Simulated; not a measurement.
# CuCl: properties of a relaxed candidate

Method: DFT PBE, scalar-relativistic, plane waves, PAW, unless a step names another level.

**1. Starting point**

It takes space group P6_3/mmc (No. 194, hexagonal). The conventional cell has a = 3.814 Å, b = 3.814 Å, c = 5.429 Å, α = 90.00°, β = 90.00°, γ = 120.00°. Cu (site symmetry -3m) has 6 Cl at 2.59 Å and 2 Cu at 2.71 Å as nearest neighbours. Cl (site symmetry -6m2) is surrounded by 6 Cu at 2.59 Å.

Structure file:

```cif
data_structure
_symmetry_space_group_name_H-M 'P6_3/mmc'
_symmetry_Int_Tables_number 194
_cell_length_a 3.8143
_cell_length_b 3.8143
_cell_length_c 5.4288
_cell_angle_alpha 90.000
_cell_angle_beta 90.000
_cell_angle_gamma 120.000
_cell_volume 68.40
loop_
_atom_site_label
_atom_site_type_symbol
_atom_site_symmetry_multiplicity
_atom_site_Wyckoff_symbol
_atom_site_fract_x
_atom_site_fract_y
_atom_site_fract_z
_atom_site_occupancy
Cu1 Cu 2 a 0.00000 0.00000 0.00000 1
Cl1 Cl 2 c 0.33333 0.66667 0.25000 1
```

It is the end of an earlier relaxation with the same method, from an invented guess; it needn't be the stable form of this composition. At a tolerance of 0.02 Å it has space group P6_3/mmc (No. 194); it has 17.10 Å³/atom, an uncorrected energy of -0.25 eV/atom over the elements.

**2. Electronic structure at the relaxed geometry**

File input.yaml:

```yaml
crystal:
  lattice:
    - [3.8143173152, 0.0, 0.0]
    - [-1.9071586576, 3.3032956931, 0.0]
    - [0.0, 0.0, 5.4288198763]
  atoms:
    - { symbol: Cu, position: [0.0, 0.0, 0.0] }
    - { symbol: Cu, position: [0.0, 0.0, 0.5] }
    - { symbol: Cl, position: [0.3333333333, 0.6666666667, 0.25] }
    - { symbol: Cl, position: [0.6666666667, 0.3333333333, 0.75] }
basis:
  ecutwfc: 420
kpoints:
  mp_grid: { grid: [12, 12, 8] }
  band_path:
    path:
      - [[0.0, 0.0, 0.0], [0.5, 0.0, 0.0], [0.33333333, 0.33333333, 0.0], [0.0, 0.0, 0.0], [0.0, 0.0, 0.5], [0.5, 0.0, 0.5], [0.33333333, 0.33333333, 0.5], [0.0, 0.0, 0.5]]
      - [[0.5, 0.0, 0.5], [0.5, 0.0, 0.0]]
      - [[0.33333333, 0.33333333, 0.5], [0.33333333, 0.33333333, 0.0]]
    npoints: 14
hamiltonian:
  xc: pbe
scf:
  occupations: { method: gaussian, width: 0.01 }
  n_extra_bands: 10
output:
  forces: true
  stress: true
  eigenvalues: true
  populations: true
  dos: { projected: true, de: 0.02, nscf_kmesh: { grid: [15, 15, 10] } }
  bader: true
  write_density: true
  write_potential: true
  elf: true
  volumetric_format: npy
```

Started as:

```console
$ dft run input.yaml --threads 1 --pin off --max-ram 2048MiB --backend cpu --events-out ev --progress --plain --runs-dir out
```

Q: Estimate wall time and peak memory on 1 thread of Arm Neoverse V2, shared host.

About 45 s, with a peak of 0.49 GiB.
